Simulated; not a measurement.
# TaH3Br: from a guess to a relaxed structure, part 3 of 3

Aim: relax a trial structure of TaH3Br and see where it ends.

DFT PBE, scalar-relativistic, plane waves, PAW. Earlier steps stand in the parts before.

## (5) Relaxation on the finer mesh

The end of the coarse run is made exact in the group found at a tolerance of 0.06 Å and reduced to its primitive cell.

Contents of input.yaml:

```yaml
crystal:
  lattice:
    - [3.8084555604, 0.0, 0.0]
    - [0.0, 3.8084555604, 0.0]
    - [0.0, 0.0, 3.8084555604]
  atoms:
    - { symbol: Ta, position: [0.0, 0.0, 0.0], spin: 0.26 }
    - { symbol: H, position: [0.5, 0.0, 0.0] }
    - { symbol: H, position: [0.0, 0.5, 0.0] }
    - { symbol: H, position: [0.0, 0.0, 0.5] }
    - { symbol: Br, position: [0.5, 0.5, 0.5] }
basis:
  ecutwfc: 420
kpoints:
  mp_grid: { grid: [10, 10, 10] }
hamiltonian:
  xc: pbe
scf:
  occupations: { method: gaussian, width: 0.1 }
output:
  forces: true
  stress: true
  eigenvalues: true
  populations: true
magnetization:
  spin_polarized: true
relax:
  adjacent_minimum: "off"
  f_tol: 0.01
  max_steps: 80
  cell: { stress_tol: 0.05 }
```

Started as:

```sh
> dft run input.yaml --threads 1 --pin off --max-ram 2560MiB --backend cpu --events-out ev --progress --plain --runs-dir out
```

The log of the run:

```text
Warning: RAYON_NUM_THREADS=1 ignored (pool sized by the plan → 1); use --threads N
Engine: dft, x86_64-unknown-linux-gnu
Pseudopotentials: kind: paw
Pseudopotential: Ta, paw, valence charge 13, recommended cutoff 420 eV (normal), Ta.paw
Pseudopotential: H, paw, valence charge 1, recommended cutoff 420 eV (normal), H.paw
Pseudopotential: Br, paw, valence charge 7, recommended cutoff 420 eV (normal), Br.paw
Functional definition: PBE
  parameter kappa = 0.804
  parameter beta = 0.06672455060314922
  exchange = pbe_x(kappa = kappa, mu = beta*pi^2/3)
  correlation = pbe_c(beta = beta)
Crystal: 5 atoms, lattice volume = 55.239 Å³
Basis set: ecut = 420 eV, 1045 PW (Γ), exchange–correlation on 54×54×54 points (8 copies of the dense FFT grid, shifted against one another)
Bands: 17, of which v1, the nominal top of the filled ones, is band 12 counted from 1 (11 counted from 0)
Symmetry: 48 space group operations
Space group: Pm-3m (ITA 221), of the structure as read, at distance tolerance 3.8e-5 Å
Magnetic group: BNS 221.92 (UNI 1594), of the structure as read, at distance tolerance 3.8e-5 Å
k-points: 56 of 1000
Non-local potential: Ta, projectors of the file, l = 0: 3, l = 1: 2, l = 2: 2, l = 3: 1
Non-local potential: H, projectors of the file, l = 0: 2, l = 1: 1
Non-local potential: Br, projectors of the file, l = 0: 2, l = 1: 2, l = 2: 2
PAW form: soft (Blöchl's): semilocal exchange-correlation on the pseudo side does not see the compensation charge
PAW one-centre angular grid: Ta, 590 points (default); XC on 64 Gauss nodes
PAW one-centre angular grid: H, 110 points (default); XC on 64 Gauss nodes
PAW one-centre angular grid: Br, 110 points (default); XC on 64 Gauss nodes
Initial density: superposition of atomic densities (chi_scale 0.1, normalization cell, long waves kept (reshape's long-wave potential 0.00 eV rms))
Starting moments: Σ|m| = 0.26 μB on 1 of 5 sites
Initial wavefunctions: pseudopotential atomic-orbital guess
Functional: x = pbe(κ = 0.804, μ = 0.2195149727645171), c = pbe(β = 0.06672455060314922)
SCF iter   1: F=—  HF=-12763.533550 eV  |F-HF|=—  |Δ(HF+E_count)|=         —  Δρ=4.85e-2 (↑4.80e-2 ↓4.85e-2)  dr2=9.00e0  dr2_m=8.21e-4  M=0.187 μB ∫|m|=0.231 μB  β_m=0.30  ethr=3.10e-3  ⟨swp⟩=5.5  Hψ=10195  notcnv=0
Mixer restart at iter 1: flushing history
preconditioner: auto → Kerker (q_TF=auto, 2.358 Å⁻¹)  [metal: Δε(μ)=0.041 eV  Ē_g=8.222 eV  σ=0.100 eV  W_gap=0.22  n_scr=18 (ndim 8)  ℏωp=19.3 eV  f_vac=0.000  D(μ)=2.38/eV (n_scr^D=18)]
spin=Collinear: Kerker preconditioning applied to the charge; magnetization (m = ρ↑ − ρ↓) channel mixes plain (no charge-response kernel on spin).
SCF iter   2: F=—  HF=-12762.289940 eV  |F-HF|=—  |Δ(HF+E_count)|=    1.24e0  Δρ=3.34e-2 (↑3.27e-2 ↓3.34e-2)  dr2=4.06e0  dr2_m=5.57e-4  M=0.189 μB ∫|m|=0.224 μB  β_m=0.61  ethr=3.10e-3  ⟨swp⟩=2.2  Hψ=3572  notcnv=0  defer=72
SCF iter   3: F=—  HF=-12761.027814 eV  |F-HF|=—  |Δ(HF+E_count)|=    1.26e0  Δρ=6.39e-3 (↑6.39e-3 ↓6.39e-3)  dr2=7.70e-2  dr2_m=2.06e-5  M=0.191 μB ∫|m|=0.209 μB  β_m=0.81  ethr=3.10e-3  ⟨swp⟩=2.5  Hψ=3442  notcnv=0  defer=72
SCF iter   4: F=—  HF=-12761.030227 eV  |F-HF|=—  |Δ(HF+E_count)|=         —  Δρ=1.75e-3 (↑1.75e-3 ↓1.51e-3)  dr2=5.21e-3  dr2_m=7.92e-5  M=0.172 μB ∫|m|=0.186 μB  β_m=0.81  ethr=3.35e-4  ⟨swp⟩=2.4  Hψ=3711  notcnv=0  defer=68
Mixer restart at iter 4: flushing history
SCF iter   5: F=—  HF=-12761.031975 eV  |F-HF|=—  |Δ(HF+E_count)|=   1.75e-3  Δρ=6.92e-4 (↑6.92e-4 ↓5.88e-4)  dr2=5.24e-4  dr2_m=5.29e-5  M=0.159 μB ∫|m|=0.172 μB  β_m=0.90  ethr=2.26e-5  ⟨swp⟩=2.4  Hψ=2731  notcnv=0  defer=69
SCF iter   6: F=—  HF=-12761.032350 eV  |F-HF|=—  |Δ(HF+E_count)|=   3.75e-4  Δρ=3.08e-4 (↑2.21e-4 ↓3.08e-4)  dr2=4.17e-5  dr2_m=2.99e-5  M=0.143 μB ∫|m|=0.155 μB  β_m=0.95  ethr=2.28e-6  ⟨swp⟩=2.0  Hψ=2636  notcnv=0  defer=71
SCF iter   7: F=—  HF=-12761.032316 eV  |F-HF|=—  |Δ(HF+E_count)|=   3.42e-5  Δρ=2.09e-4 (↑2.09e-4 ↓1.93e-4)  dr2=1.77e-6  dr2_m=2.00e-5  M=0.127 μB ∫|m|=0.137 μB  β_m=0.98  ethr=1.81e-7  ⟨swp⟩=2.4  Hψ=3153  notcnv=0  defer=73
SCF iter   8: F=—  HF=-12761.032353 eV  |F-HF|=—  |Δ(HF+E_count)|=   3.74e-5  Δρ=1.78e-4 (↑1.78e-4 ↓1.52e-4)  dr2=2.12e-6  dr2_m=1.36e-5  M=0.113 μB ∫|m|=0.121 μB  β_m=0.76  ethr=7.69e-9  ⟨swp⟩=3.2  Hψ=3835  notcnv=0  defer=73
SCF iter   9: F=—  HF=-12761.032397 eV  |F-HF|=—  |Δ(HF+E_count)|=   4.37e-5  Δρ=1.35e-4 (↑9.31e-5 ↓1.35e-4)  dr2=5.50e-6  dr2_m=6.05e-6  M=0.086 μB ∫|m|=0.092 μB  β_m=0.65  ethr=7.69e-9  ⟨swp⟩=3.5  Hψ=4310  notcnv=0  defer=75
SCF iter  10: F=—  HF=-12761.032430 eV  |F-HF|=—  |Δ(HF+E_count)|=   3.26e-5  Δρ=6.95e-5 (↑6.95e-5 ↓6.21e-5)  dr2=5.14e-7  dr2_m=2.07e-6  M=0.053 μB ∫|m|=0.056 μB  β_m=0.87  ethr=7.69e-9  ⟨swp⟩=3.7  Hψ=4645  notcnv=0  defer=75
SCF iter  11: F=—  HF=-12761.032446 eV  |F-HF|=—  |Δ(HF+E_count)|=   1.66e-5  Δρ=1.87e-5 (↑1.67e-5 ↓1.87e-5)  dr2=6.51e-8  dr2_m=1.39e-7  M=0.012 μB ∫|m|=0.013 μB  β_m=0.99  ethr=2.24e-9  ⟨swp⟩=3.8  Hψ=4913  notcnv=0  defer=78
SCF iter  12: F=—  HF=-12761.032447 eV  |F-HF|=—  |Δ(HF+E_count)|=   8.30e-7  Δρ=3.42e-6 (↑3.42e-6 ↓3.24e-6)  dr2=2.91e-9  dr2_m=4.67e-9  M=-0.003 μB ∫|m|=0.003 μB  β_m=1.00  ethr=2.83e-10  ⟨swp⟩=3.9  Hψ=4929  notcnv=0  defer=79
SCF iter  13: F=—  HF=-12761.032447 eV  |F-HF|=—  |Δ(HF+E_count)|=   4.99e-8  Δρ=1.14e-6 (↑1.14e-6 ↓9.58e-7)  dr2=1.82e-10  dr2_m=5.22e-10  M=-0.001 μB ∫|m|=0.001 μB  β_m=1.00  ethr=1.27e-11  ⟨swp⟩=3.6  Hψ=4569  notcnv=0  defer=79
SCF iter  14: F=—  HF=-12761.032447 eV  |F-HF|=—  |Δ(HF+E_count)|=   3.93e-9  Δρ=2.37e-7 (↑1.40e-7 ↓2.37e-7)  dr2=3.95e-11  dr2_m=1.49e-11  M=-0.000 μB ∫|m|=0.000 μB  β_m=1.00  ethr=1.00e-12  ⟨swp⟩=3.8  Hψ=4749  notcnv=0  defer=79
SCF iter  15: F=-12761.032447 eV  HF=-12761.032447 eV  |F-HF|=2.36e-11  |Δ(HF+E_count)|=  8.37e-11  Δρ=7.12e-8 (↑6.28e-8 ↓7.12e-8)  dr2=2.19e-11  dr2_m=2.91e-14  M=0.000 μB ∫|m|=0.000 μB  ethr=1.00e-12  ⟨swp⟩=5.0  Hψ=7269  notcnv=0
the search or the solves at the SCF's close seem to have found levels that the self-consistency loop had missed (the run counts 1). By its estimate they hold under 1e-12 electrons; where the run keeps them, the occupations were computed again with them
WARN: the starting moments were not kept: the SCF closed with an absolute magnetisation of 2.0e-6 μB, where they sum to 0.26 μB in size (1 site). That is at most 0.1 of that sum. Measured as dr2_m measures the in/out step, that magnetisation stands 6.6e-13 eV from none, at or under the dr2_threshold of 1.0e-7 eV: it is no larger than a step whose dr2_m would equal this threshold. The system may hold no moment; this SCF shows only that its start led to no more than that. To try another start: raise the starting moments (crystal.atoms[].spin, magnetization.per_species, magnetization.initial_magnetization, or on a non-collinear deck that types none of these the spinor_matrix: blocks that start its atoms; where the total moment is fixed, keep their sum and leave initial_magnetization as it is; typed ones take the place of any that the run laid by itself, positive ones on a crystal's lanthanoids without a Hubbard term where scf.initial_density.shell_occupations: [] is typed) or, if the notice of its spin-set hold's release reads "site moments contracting" or "site moments show no strong build", lengthen the hold (scf.mixing.spin_hold: { on: { confirm: 4 } }). Each may lead to a state that holds a moment. A second SCF, from the converged charge density, with the starting moments and any scf.initial_density.shell_occupations laid on it anew, would have followed, and was not run: the deck does not ask for one (magnetization.retry_lost_moments is false, the default). To let it run, set magnetization.retry_lost_moments: true and run the deck again, where that key's refused combinations let it; where memory then withholds it, that run's warning says so.
SCF 1 converged in 15 iterations: F = -12761.032447 eV  dr2 = 2.19e-11
relax step   1: F+E_penalty+E_count = -12761.03244699 eV  Δ(F+E_penalty+E_count) = +0.000e0 eV  max|allowed force component| = 7.359e-30 eV/Å  Δτ_max = 0.0000 Å  P = -0.596 GPa  Ω = 55.239 Å³  (15 SCF iters, dr2 threshold 1.00e-7 eV, accepted)
[... 20 lines left out ...]
relax step   2: F+E_penalty+E_count = -12761.03315480 eV  Δ(F+E_penalty+E_count) = -7.078e-4 eV  max|allowed force component| = 6.663e-30 eV/Å  Δτ_max = 0.0000 Å  P = +0.575 GPa  Ω = 54.532 Å³  energy of the carried Pulay correction = +6.330e-4 eV  (9 SCF iters, dr2 threshold 5.00e-7 eV, accepted)
[... 17 lines left out ...]
relax step   3: F+E_penalty+E_count = -12761.03345452 eV  Δ(F+E_penalty+E_count) = -2.997e-4 eV  max|allowed force component| = 1.060e-30 eV/Å  Δτ_max = 0.0000 Å  P = -0.006 GPa  Ω = 54.877 Å³  energy of the carried Pulay correction = +3.232e-4 eV  (9 SCF iters, dr2 threshold 5.00e-7 eV, accepted)
[... 12 lines left out ...]
relax step   4: F+E_penalty+E_count = -12761.03309251 eV  Δ(F+E_penalty+E_count) = +3.620e-4 eV  max|allowed force component| = 1.658e-30 eV/Å  Δτ_max = 0.0000 Å  P = -0.010 GPa  Ω = 54.877 Å³  stress off target by 1.00e-2 GPa  SCF on the basis re-selected at this cell (its energy is not comparable with the rows above)  (6 SCF iters)
basis re-selected at this cell: Δ(F+E_penalty+E_count) = +3.620e-4 eV, ΔP = -0.004 GPa vs the last step (what re-selecting the basis moved, of the pressure what is left beyond the Pulay correction that the steps carried, after the strain that the cell walked since its last selection, with what the two solves' SCF thresholds leave and, on support functions, any second-order correction that the steps lacked; it is no measure of the basis error at this ecutwfc). This SCF's stress stands 1.00e-2 GPa from its target on what of the cell is left free (relax.cell.stress_tol is 5.00e-2 GPa) and its largest allowed force component is 1.66e-30 eV/Å (relax.f_tol is 1.00e-2 eV/Å): within both
SCF converged after 6 iterations
Magnetization: -0.0003 μB (11.4999 up, 11.5001 down)
Absolute magnetization: 0.0003 μB (∫|ρ↑−ρ↓|, with the PAW one-centre terms)
Spin contamination: 0.0000 ħ² per cell (⟨S²⟩ above its minimum at these occupations)
Per-site moments (μB) at R_I (Å): [(-8.725728215776901e-5, 0.7837727251228691), (-8.83223241004255e-7, 0.7837727251228691), (-8.832232408757161e-7, 0.7837727251228691), (-8.832232410464793e-7, 0.7837727251228691), (1.0473574581325852e-6, 1.1084220176868813)]
Free energy (F): -12761.033093 eV
Harris-Foulkes:  -12761.033093 eV  (|F-HF|=9.09e-12)
Internal energy: -12761.019490 eV  (E = F + TS)
E sigma→0 (E₀):  -12761.026291 eV
Entropy (-TS):   -0.013603 eV (-2.721 meV/atom)
Fermi energy:    10.006557 eV
--- Per-component energies (eV) ---
  E_band       = -213.560554
  E_kinetic    = 536.975754
  E_local      = -1031.915265  (includes V_loc(G=0)·N_el)
  E_nonlocal   = 88.405019
  E_hartree    = 329.188556
  E_xc         = -507.682863
  E_vxc        = -339.766367  (∫ρ·V_xc dr)
  E_paw        = -10644.290056  (= ΣΔE_a)
  E_vpaw       = -125.632937  (= ΣTr[D̂ρ^β])
  E_aug_tail   = -0.003898  (compensation charges beyond the density's cutoff)
  E_ewald      = -1531.696736
  E_smearing   = -0.013603  (= −TS)
  E_closure    = 0.000000  (closes the sum)
  Σ components = -12761.033093   (vs F -12761.033093, Δ=0.00e0)
--- Forces (eV/Å), atoms counted from 1 ---
  atom   1  Ta    -0.00000000     0.00000000    -0.00000000
  atom   2  H      0.00000000    -0.00000000     0.00000000
  atom   3  H      0.00000000     0.00000000     0.00000000
  atom   4  H     -0.00000000    -0.00000000    -0.00000000
  atom   5  Br    -0.00000000     0.00000000    -0.00000000
  max |Σ_I F_I| component: 2.23e-30 eV/Å
--- Stress (GPa, compression-positive) ---
       -0.010033       0.000000       0.000000
        0.000000      -0.010033      -0.000000
        0.000000      -0.000000      -0.010033
  P = ⅓ Tr σ = -0.0100 GPa (-0.100 kbar)
--- Band table (eV; the first three rows and the last of 112) ---
  k-point 0 ↑: bands = ["-59.6159", "-26.0120", "-26.0120", "-26.0120", "-6.4723", "3.0652", "3.7534", "3.7534", "6.4313", "6.4313", "6.4313", "10.5697", "10.5697", "10.5697", "17.5561", "17.5561", "18.8643"]
  k-point 1 ↑: bands = ["-59.6158", "-26.0183", "-26.0117", "-26.0117", "-6.4329", "2.8628", "3.7734", "3.8187", "6.4096", "6.4096", "6.7354", "10.5854", "10.6082", "10.6082", "17.1768", "17.2396", "18.4718"]
  k-point 2 ↑: bands = ["-59.6155", "-26.0347", "-26.0109", "-26.0109", "-6.3263", "2.2718", "3.8270", "4.2731", "6.3524", "6.3524", "7.3604", "10.6270", "10.7235", "10.7235", "15.5476", "16.5263", "17.5786"]
  k-point 55 ↓: bands = ["-59.6125", "-26.0695", "-26.0695", "-26.0695", "-5.5552", "4.3342", "4.3342", "4.3342", "6.1942", "6.1942", "6.1942", "10.7859", "10.7859", "11.5282", "11.5282", "11.5282", "11.8111"]
--- Relaxed structure (3 steps of the walk, 3 accepted, 1 SCFs on fresh bases) ---
  F+E_penalty+E_count = -12761.03309251 eV   max|allowed force component| = 1.658e-30 eV/Å   (the final SCF, on the basis selected at the relaxed cell)
  cell:  # Å, volume = 54.8768 Å³
    - [3.8001101824139107, -9.770082113714414e-34, 1.2839532962581572e-34]
    - [-6.560198873069022e-34, 3.8001101824139107, 0.0]
    - [-1.0271626370065257e-33, 0.0, 3.8001101824139107]
  atoms:
    - { symbol: Ta, position: [-6.057845608656873e-37, 2.107076733426601e-37, -1.9753844375696241e-38] }
    - { symbol: H, position: [0.5, -2.502153620927978e-37, -3.4898458397526498e-37] }
    - { symbol: H, position: [-6.0578456087478564e-37, 0.5, 4.6092303543450853e-38] }
    - { symbol: H, position: [-6.0578456086569824e-37, 5.399384129412703e-37, 0.5] }
    - { symbol: Br, position: [0.5, 0.5, 0.5] }
--- Löwdin populations: 5 sites ---
  site symbol       q [e]    m [muB]
     0     Ta     12.1337    -0.0003
     1      H      1.2452     0.0000
     2      H      1.2452     0.0000
     3      H      1.2452     0.0000
     4     Br      7.0321     0.0000
  spilling = 0.004279 (of n_electrons = 23.000000)
```

Run time: 1.8 min. Hardware: 1 thread of Intel Xeon at 2.50GHz (Skylake/Cascade Lake), shared host; peak memory 0.43 GiB.

The steps of the relaxation:

```csv
step,energy from step 1 (eV/cell),largest force component (eV/Å),pressure (GPa),volume (Å³)
1,0.0000,0.0000,-0.60,55.24
2,-0.0007,0.0000,0.58,54.53
3,-0.0010,0.0000,-0.01,54.88
4,-0.0006,0.0000,-0.01,54.88
```

Step 1 is the start. Step 4 repeats the geometry before it on a plane-wave basis chosen anew for that cell, so its energy need not be comparable with the rows above.

|  | before | after | change |
| --- | --- | --- | --- |
| a (Å) | 3.808 | 3.800 | -0.2 % |
| b (Å) | 3.808 | 3.800 | -0.2 % |
| c (Å) | 3.808 | 3.800 | -0.2 % |
| volume (Å³/atom) | 11.05 | 10.98 | -0.7 % |
| shortest distance (Å) | 1.904 | 1.900 | -0.2 % |
| space group (0.01 Å) | Pm-3m | Pm-3m | same |

The run keeps the 48 symmetry operations of the start, so it could not have lowered the symmetry.

Site by site:

```csv
atom,Löwdin electrons
Ta1,12.13
H2,1.25
H3,1.25
H4,1.25
Br5,7.03
```

## (6) Results

This closing draws on all 3 parts. Changes of volume or cell count from the first structure of part 1.

| quantity | value |
| --- | --- |
| symmetry at the end (tolerance 0.05 Å) | space group Pm-3m (No. 221) |
| conventional cell | a = 3.800 Å, b = 3.800 Å, c = 3.800 Å, α = 90.00°, β = 90.00°, γ = 90.00° |
| volume | 10.98 Å³/atom |
| energy over the elements (uncorrected; H, N, O, F and Cl as molecules) | +0.40 eV/atom |
| gap on the mesh | none (metal) |

The space group Pm-3m (No. 221) is kept, and the volume per atom shrinks by 18.1 % from the first guess. The formation energy is positive, so the separate elements lie lower. No finished test with a distortion of lower symmetry is shown, so the end may be a saddle point. Spin-orbit coupling is left out for Ta. Other magnetic orders were not searched.
